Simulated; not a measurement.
# AlCo4: one candidate of a structure search, part 2 of 2

The task: take a trial cell of AlCo4 to zero force and stress.

DFT PBE, scalar-relativistic, plane waves, PAW.

## (4) Relaxation on the finer mesh

The end of the coarse run is made exact in the group found at a tolerance of 0.06 Å and reduced to its primitive cell.

input.yaml

```yaml
crystal:
  lattice:
    - [2.4037903424, 0.0, 0.0]
    - [0.0, 4.5987669225, 0.0]
    - [0.0, 0.0, 6.6491405624]
  atoms:
    - { symbol: Al, position: [0.0, 0.5, 0.0] }
    - { symbol: Co, position: [0.0, 0.2465299064, 0.674615403], spin: 1.88 }
    - { symbol: Co, position: [0.0, 0.7534700936, 0.325384597], spin: 1.88 }
    - { symbol: Co, position: [0.0, 0.2465299064, 0.325384597], spin: 1.88 }
    - { symbol: Co, position: [0.0, 0.7534700936, 0.674615403], spin: 1.88 }
basis:
  ecutwfc: 420
kpoints:
  mp_grid: { grid: [16, 8, 6] }
hamiltonian:
  xc: pbe
scf:
  occupations: { method: gaussian, width: 0.1 }
output:
  forces: true
  stress: true
  eigenvalues: true
  populations: true
magnetization:
  spin_polarized: true
relax:
  adjacent_minimum: "off"
  f_tol: 0.01
  max_steps: 80
  cell: { stress_tol: 0.05 }
```

Launch:

```
$ dft run input.yaml --threads 4 --pin off --max-ram 8192MiB --backend cpu --events-out ev --progress --plain --runs-dir out
```

Log:

```text
Warning: RAYON_NUM_THREADS=4 ignored (pool sized by the plan → 4); use --threads N
Engine: dft, x86_64-unknown-linux-gnu
Pseudopotentials: kind: paw
Pseudopotential: Al, paw, valence charge 3, recommended cutoff 420 eV (normal), Al.paw
Pseudopotential: Co, paw, valence charge 17, recommended cutoff 420 eV (normal), Co.paw
Functional definition: PBE
  parameter kappa = 0.804
  parameter beta = 0.06672455060314922
  exchange = pbe_x(kappa = kappa, mu = beta*pi^2/3)
  correlation = pbe_c(beta = beta)
Crystal: 5 atoms, lattice volume = 73.503 Å³
Basis set: ecut = 420 eV, 1417 PW (Γ), exchange–correlation on 36×64×90 points (8 copies of the dense FFT grid, shifted against one another)
Bands: 48, of which v1, the nominal top of the filled ones, is band 36 counted from 1 (35 counted from 0)
Symmetry: 8 space group operations
Space group: Pmmm (ITA 47), of the structure as read, at distance tolerance 4.2e-5 Å
Magnetic group: BNS 47.249 (UNI 347), of the structure as read, at distance tolerance 4.2e-5 Å
k-points: 180 of 768
Non-local potential: Al, projectors of the file, l = 0: 2, l = 1: 2, l = 2: 1
Non-local potential: Co, projectors of the file, l = 0: 3, l = 1: 2, l = 2: 3, l = 3: 1
PAW form: soft (Blöchl's): semilocal exchange-correlation on the pseudo side does not see the compensation charge
PAW one-centre angular grid: Al, 110 points (default); XC on 64 Gauss nodes
PAW one-centre angular grid: Co, 590 points (default); XC on 64 Gauss nodes
Initial density: superposition of atomic densities (chi_scale 0.1, normalization cell)
Starting moments: Σ|m| = 7.52 μB on 4 of 5 sites
Initial wavefunctions: pseudopotential atomic-orbital guess
Functional: x = pbe(κ = 0.804, μ = 0.2195149727645171), c = pbe(β = 0.06672455060314922)
iter 1 solved again at ethr=2.00e-3 eV; its pass at ethr=3.10e-3 eV (dr2=1.42e0 eV) is discarded
SCF iter   1: F=—  HF=-21035.374867 eV  |F-HF|=—  |Δ(HF+E_count)|=         —  Δρ=5.46e-2 (↑1.28e-2 ↓5.46e-2)  dr2=1.44e0  dr2_m=5.76e-1  M=7.485 μB ∫|m|=7.699 μB  β_m=0.30  ethr=2.00e-3  ⟨swp⟩=1.2  Hψ=82035  notcnv=0
Mixer restart at iter 1: flushing history
preconditioner: auto → Kerker (q_TF=auto, 2.713 Å⁻¹)  [metal: Δε(μ)=0.001 eV  Ē_g=6.620 eV  σ=0.100 eV  W_gap=0.00  n_scr=16 (ndim 8)  ℏωp=27.0 eV  f_vac=0.020  D(μ)=5.69/eV (n_scr^D=60)]
spin=Collinear: Kerker preconditioning applied to the charge; magnetization (m = ρ↑ − ρ↓) channel mixes plain (no charge-response kernel on spin).
SCF iter   2: F=—  HF=-21035.645057 eV  |F-HF|=—  |Δ(HF+E_count)|=   2.70e-1  Δρ=2.45e-2 (↑2.35e-2 ↓2.45e-2)  dr2=9.21e-1  dr2_m=3.04e-1  M=7.393 μB ∫|m|=7.659 μB  β_m=0.42  ethr=2.00e-3  ⟨swp⟩=2.3  Hψ=25249  notcnv=0
SCF iter   3: F=—  HF=-21037.095293 eV  |F-HF|=—  |Δ(HF+E_count)|=    1.45e0  Δρ=1.90e-2 (↑1.90e-2 ↓1.34e-2)  dr2=1.13e0  dr2_m=8.11e-2  M=7.226 μB ∫|m|=7.566 μB  β_m=0.71  ethr=1.30e-3  ⟨swp⟩=2.0  Hψ=22723  notcnv=0  defer=1164
SCF iter   4: F=—  HF=-21038.513912 eV  |F-HF|=—  |Δ(HF+E_count)|=    1.42e0  Δρ=1.63e-2 (↑1.28e-2 ↓1.63e-2)  dr2=1.07e0  dr2_m=4.48e-3  M=6.919 μB ∫|m|=7.371 μB  β_m=0.81  ethr=1.30e-3  ⟨swp⟩=2.2  Hψ=22255  notcnv=0  defer=1422
SCF iter   5: F=—  HF=-21038.460329 eV  |F-HF|=—  |Δ(HF+E_count)|=   5.36e-2  Δρ=8.81e-3 (↑8.35e-3 ↓8.81e-3)  dr2=1.20e-1  dr2_m=2.51e-4  M=6.743 μB ∫|m|=7.234 μB  β_m=0.90  ethr=1.30e-3  ⟨swp⟩=2.5  Hψ=28818  notcnv=0  defer=1444
SCF iter   6: F=—  HF=-21038.468357 eV  |F-HF|=—  |Δ(HF+E_count)|=         —  Δρ=3.40e-3 (↑1.32e-3 ↓3.40e-3)  dr2=1.26e-2  dr2_m=1.14e-3  M=6.811 μB ∫|m|=7.316 μB  β_m=0.90  ethr=1.69e-4  ⟨swp⟩=2.3  Hψ=27909  notcnv=0  defer=1455
Mixer restart at iter 6: flushing history
SCF iter   7: F=—  HF=-21038.473414 eV  |F-HF|=—  |Δ(HF+E_count)|=   5.06e-3  Δρ=3.26e-3 (↑3.26e-3 ↓1.85e-3)  dr2=1.10e-2  dr2_m=3.87e-4  M=6.824 μB ∫|m|=7.328 μB  β_m=0.75  ethr=1.77e-5  ⟨swp⟩=2.0  Hψ=32940  notcnv=0  defer=1457
SCF iter   8: F=—  HF=-21038.470256 eV  |F-HF|=—  |Δ(HF+E_count)|=   3.16e-3  Δρ=1.23e-3 (↑5.97e-4 ↓1.23e-3)  dr2=2.64e-3  dr2_m=1.16e-4  M=6.828 μB ∫|m|=7.332 μB  β_m=0.81  ethr=1.55e-5  ⟨swp⟩=2.4  Hψ=28327  notcnv=0  defer=1457
SCF iter   9: F=—  HF=-21038.470328 eV  |F-HF|=—  |Δ(HF+E_count)|=   7.27e-5  Δρ=3.29e-4 (↑3.29e-4 ↓2.54e-4)  dr2=6.68e-4  dr2_m=8.44e-6  M=6.830 μB ∫|m|=7.336 μB  β_m=0.90  ethr=3.72e-6  ⟨swp⟩=2.0  Hψ=23243  notcnv=0  defer=1457
SCF iter  10: F=—  HF=-21038.470355 eV  |F-HF|=—  |Δ(HF+E_count)|=   2.69e-5  Δρ=1.88e-4 (↑1.88e-4 ↓1.24e-4)  dr2=1.72e-4  dr2_m=4.29e-6  M=6.832 μB ∫|m|=7.338 μB  β_m=0.92  ethr=9.41e-7  ⟨swp⟩=1.6  Hψ=18635  notcnv=0  defer=1457
SCF iter  11: F=—  HF=-21038.470367 eV  |F-HF|=—  |Δ(HF+E_count)|=   1.21e-5  Δρ=8.85e-5 (↑5.89e-5 ↓8.85e-5)  dr2=1.58e-5  dr2_m=2.28e-7  M=6.833 μB ∫|m|=7.340 μB  β_m=0.96  ethr=2.42e-7  ⟨swp⟩=2.0  Hψ=21760  notcnv=0  defer=1457
SCF iter  12: F=—  HF=-21038.470359 eV  |F-HF|=—  |Δ(HF+E_count)|=   8.72e-6  Δρ=1.73e-5 (↑7.53e-6 ↓1.73e-5)  dr2=5.86e-7  dr2_m=7.64e-8  M=6.834 μB ∫|m|=7.340 μB  β_m=0.98  ethr=2.22e-8  ⟨swp⟩=2.0  Hψ=24030  notcnv=0  defer=1457
SCF iter  13: F=—  HF=-21038.470359 eV  |F-HF|=—  |Δ(HF+E_count)|=   1.15e-7  Δρ=1.01e-5 (↑6.66e-6 ↓1.01e-5)  dr2=1.55e-7  dr2_m=2.47e-9  M=6.834 μB ∫|m|=7.340 μB  β_m=0.99  ethr=8.25e-10  ⟨swp⟩=2.0  Hψ=23397  notcnv=0  defer=1457
SCF iter  14: F=-21038.470359 eV  HF=-21038.470359 eV  |F-HF|=4.00e-11  |Δ(HF+E_count)|=   1.51e-8  Δρ=1.22e-6 (↑4.95e-7 ↓1.22e-6)  dr2=8.91e-10  dr2_m=2.55e-10  M=6.834 μB ∫|m|=7.340 μB  ethr=1.41e-10  ⟨swp⟩=8.7  Hψ=71393  notcnv=0
SCF 1 converged in 14 iterations: F = -21038.470359 eV  dr2 = 8.91e-10
relax step   1: F+E_penalty+E_count = -21038.47035886 eV  Δ(F+E_penalty+E_count) = +0.000e0 eV  max|allowed force component| = 3.450e-2 eV/Å  Δτ_max = 0.0000 Å  P = +0.266 GPa  Ω = 73.503 Å³  (14 SCF iters, dr2 threshold 1.00e-7 eV, accepted)
[... 14 lines left out ...]
relax step   2: F+E_penalty+E_count = -21038.47100989 eV  Δ(F+E_penalty+E_count) = -6.510e-4 eV  max|allowed force component| = 2.623e-2 eV/Å  Δτ_max = 0.0008 Å  P = +0.146 GPa  Ω = 73.587 Å³  energy of the carried Pulay correction = -6.155e-5 eV  (6 SCF iters, dr2 threshold 5.00e-7 eV, accepted)
[... 13 lines left out ...]
relax step   3: F+E_penalty+E_count = -21038.47157040 eV  Δ(F+E_penalty+E_count) = -5.605e-4 eV  max|allowed force component| = 2.754e-3 eV/Å  Δτ_max = 0.0026 Å  P = +0.035 GPa  Ω = 73.689 Å³  energy of the carried Pulay correction = -1.361e-4 eV  (7 SCF iters, dr2 threshold 5.00e-7 eV, accepted)
[... 13 lines left out ...]
relax step   4: F+E_penalty+E_count = -21038.47155284 eV  Δ(F+E_penalty+E_count) = +1.757e-5 eV  max|allowed force component| = 9.370e-4 eV/Å  Δτ_max = 0.0002 Å  P = -0.015 GPa  Ω = 73.719 Å³  energy of the carried Pulay correction = -1.580e-4 eV  (8 SCF iters, dr2 threshold 8.64e-9 eV, accepted)
[... 13 lines left out ...]
relax step   5: F+E_penalty+E_count = -21038.47171765 eV  Δ(F+E_penalty+E_count) = -1.648e-4 eV  max|allowed force component| = 9.261e-4 eV/Å  Δτ_max = 0.0000 Å  P = -0.012 GPa  Ω = 73.719 Å³  stress off target by 1.78e-2 GPa  SCF on the basis re-selected at this cell (its energy is not comparable with the rows above)  (9 SCF iters)
basis re-selected at this cell: Δ(F+E_penalty+E_count) = -1.648e-4 eV, ΔP = +0.003 GPa vs the last step (what re-selecting the basis moved, of the pressure what is left beyond the Pulay correction that the steps carried, after the strain that the cell walked since its last selection, with what the two solves' SCF thresholds leave and, on support functions, any second-order correction that the steps lacked; it is no measure of the basis error at this ecutwfc). This SCF's stress stands 1.78e-2 GPa from its target on what of the cell is left free (relax.cell.stress_tol is 5.00e-2 GPa) and its largest allowed force component is 9.26e-4 eV/Å (relax.f_tol is 1.00e-2 eV/Å): within both
SCF converged after 9 iterations
Magnetization: 6.8539 μB (38.9269 up, 32.0731 down)
Absolute magnetization: 7.3668 μB (∫|ρ↑−ρ↓|, with the PAW one-centre terms)
Spin contamination: 0.1424 ħ² per cell (⟨S²⟩ above its minimum at these occupations)
Per-site moments (μB) at R_I (Å): [(-0.00903164011481111, 0.9915246514160092), (1.7400437037663514, 0.9397909849382652), (1.7400437037663496, 0.9397909849382652), (1.7400437037663512, 0.9397909849382652), (1.740043703766352, 0.9397909849382652)]
Free energy (F): -21038.471718 eV
Harris-Foulkes:  -21038.471718 eV  (|F-HF|=1.09e-11)
Internal energy: -21038.439333 eV  (E = F + TS)
E sigma→0 (E₀):  -21038.455525 eV
Entropy (-TS):   -0.032385 eV (-6.477 meV/atom)
Fermi energy:    12.022795 eV
--- Per-component energies (eV) ---
  E_band       = -1406.732363
  E_kinetic    = 1834.213012
  E_local      = -17336.717827  (includes V_loc(G=0)·N_el)
  E_nonlocal   = 1842.293235
  E_hartree    = 7537.127059
  E_xc         = -670.136043
  E_vxc        = -841.961865  (∫ρ·V_xc dr)
  E_paw        = -6539.723623  (= ΣΔE_a)
  E_vpaw       = -1978.813057  (= ΣTr[D̂ρ^β])
  E_aug_tail   = 0.000305  (compensation charges beyond the density's cutoff)
  E_ewald      = -7705.495451
  E_smearing   = -0.032385  (= −TS)
  E_closure    = -0.000000  (closes the sum)
  Σ components = -21038.471718   (vs F -21038.471718, Δ=0.00e0)
--- Forces (eV/Å), atoms counted from 1 ---
  atom   1  Al     0.00000000     0.00000000     0.00000000
  atom   2  Co    -0.00000000    -0.00000552    -0.00092611
  atom   3  Co     0.00000000     0.00000552     0.00092611
  atom   4  Co     0.00000000    -0.00000552     0.00092611
  atom   5  Co     0.00000000     0.00000552    -0.00092611
  max |Σ_I F_I| component: 1.73e-18 eV/Å
--- Stress (GPa, compression-positive) ---
       -0.012134       0.000000       0.000000
        0.000000      -0.006506       0.000000
        0.000000       0.000000      -0.017828
  P = ⅓ Tr σ = -0.0122 GPa (-0.122 kbar)
--- Band table (eV; the first three rows and the last of 360) ---
  k-point 0 ↑: bands = ["-84.1190", "-84.0959", "-84.0713", "-84.0490", "-47.6164", "-47.5942", "-47.3783", "-47.3446", "-47.2819", "-47.2663", "-47.2498", "-47.2480", "-47.2444", "-47.2348", "-47.2005", "-47.1610", "3.2096", "6.2944", "6.3274", "7.5524", "7.9354", "8.1885", "8.1901", "8.4377", "8.5436", "8.6846", "8.7689", "9.6338", "9.7666", "9.8235", "10.0794", "10.2539", "10.3201", "10.7186", "10.7863", "10.8776", "10.8837", "10.9449", "11.1186", "11.4401", "12.6709", "14.5063", "16.1009", "16.1359", "16.7136", "19.1673", "19.5554", "25.1454"]
[... 3 lines left out ...]
--- Relaxed structure (4 steps of the walk, 4 accepted, 1 SCFs on fresh bases) ---
  F+E_penalty+E_count = -21038.47171765 eV   max|allowed force component| = 9.261e-4 eV/Å   (the final SCF, on the basis selected at the relaxed cell)
  cell:  # Å, volume = 73.7190 Å³
    - [2.403696124644871, 0.0, 0.0]
    - [0.0, 4.619657503498541, 0.0]
    - [0.0, 0.0, 6.638808227212751]
  atoms:
    - { symbol: Al, position: [5.207835482864213e-35, 0.5, 8.152949710647739e-22] }
    - { symbol: Co, position: [-2.3034656943437859e-35, 0.2465855070297458, 0.6741265495335055] }
    - { symbol: Co, position: [1.7025616001671465e-35, 0.753414492970254, 0.32587345046649463] }
    - { symbol: Co, position: [-2.3034656943437859e-35, 0.2465855070297458, 0.32587345046649463] }
    - { symbol: Co, position: [-2.3034656943437859e-35, 0.753414492970254, 0.6741265495335055] }
--- Löwdin populations: 5 sites ---
  site symbol       q [e]    m [muB]
     0     Al      3.4410    -0.0277
     1     Co     16.6923     1.7591
     2     Co     16.6923     1.7591
     3     Co     16.6923     1.7591
     4     Co     16.6923     1.7591
  spilling = 0.011125 (of n_electrons = 71.000000)
```

It took 81 s on 4 threads of Intel Xeon at 2.80GHz (Skylake/Cascade Lake), shared host; peak memory 1.1 GiB.

The steps of the relaxation:

| step | E - E(step 1) (eV/cell) | largest force component (eV/Å) | pressure (GPa) | volume (Å³) |
| --- | --- | --- | --- | --- |
| 1 | 0.0000 | 0.0345 | 0.27 | 73.50 |
| 2 | -0.0007 | 0.0262 | 0.15 | 73.59 |
| 3 | -0.0012 | 0.0028 | 0.04 | 73.69 |
| 4 | -0.0012 | 0.0009 | -0.01 | 73.72 |
| 5 | -0.0014 | 0.0009 | -0.01 | 73.72 |

Step 1 is the start. Step 5 repeats the geometry before it on a plane-wave basis chosen anew for that cell, so its energy need not be comparable with the rows above.

|  | before | after | change |
| --- | --- | --- | --- |
| a (Å) | 2.404 | 2.404 | 0.0 % |
| b (Å) | 4.599 | 4.620 | +0.5 % |
| c (Å) | 6.649 | 6.639 | -0.2 % |
| volume (Å³/atom) | 14.70 | 14.74 | +0.3 % |
| shortest distance (Å) | 2.267 | 2.278 | +0.5 % |
| space group (0.01 Å) | Pmmm | Pmmm | same |

The run keeps the 8 symmetry operations of the start, so it could not have lowered the symmetry.

By site:

```csv
atom,moment in the atom's sphere (μB),Löwdin electrons
Al1,-0.01,3.44
Co2,1.74,16.69
Co3,1.74,16.69
Co4,1.74,16.69
Co5,1.74,16.69
```

The Löwdin counts miss 0.79 of the 71 electrons, which the atomic orbitals do not span, so they are no charges.

## (5) Outcome

What follows sums up all 2 parts. Changes of volume or cell count from the first structure of part 1.

| quantity | value |
| --- | --- |
| symmetry at the end (tolerance 0.05 Å) | space group Pmmm (No. 47) |
| conventional cell | a = 2.404 Å, b = 4.620 Å, c = 6.639 Å, α = 90.00°, β = 90.00°, γ = 90.00° |
| volume | 14.74 Å³/atom |
| energy over the elements | +0.73 eV/atom |
| gap on the mesh | none (metal) |
| total moment | 6.85 μB/cell |

**Reading.** The space group Pmmm (No. 47) is kept, and the volume per atom grows by 30.4 % from the first guess. The formation energy is positive, so the separate elements lie lower. No finished test with a distortion of lower symmetry is shown, so the end may be a saddle point. Where forces pass 15 eV/Å atoms stand far too close, the PAW spheres overlap strongly and those numbers are rough. Other magnetic orders were not searched.
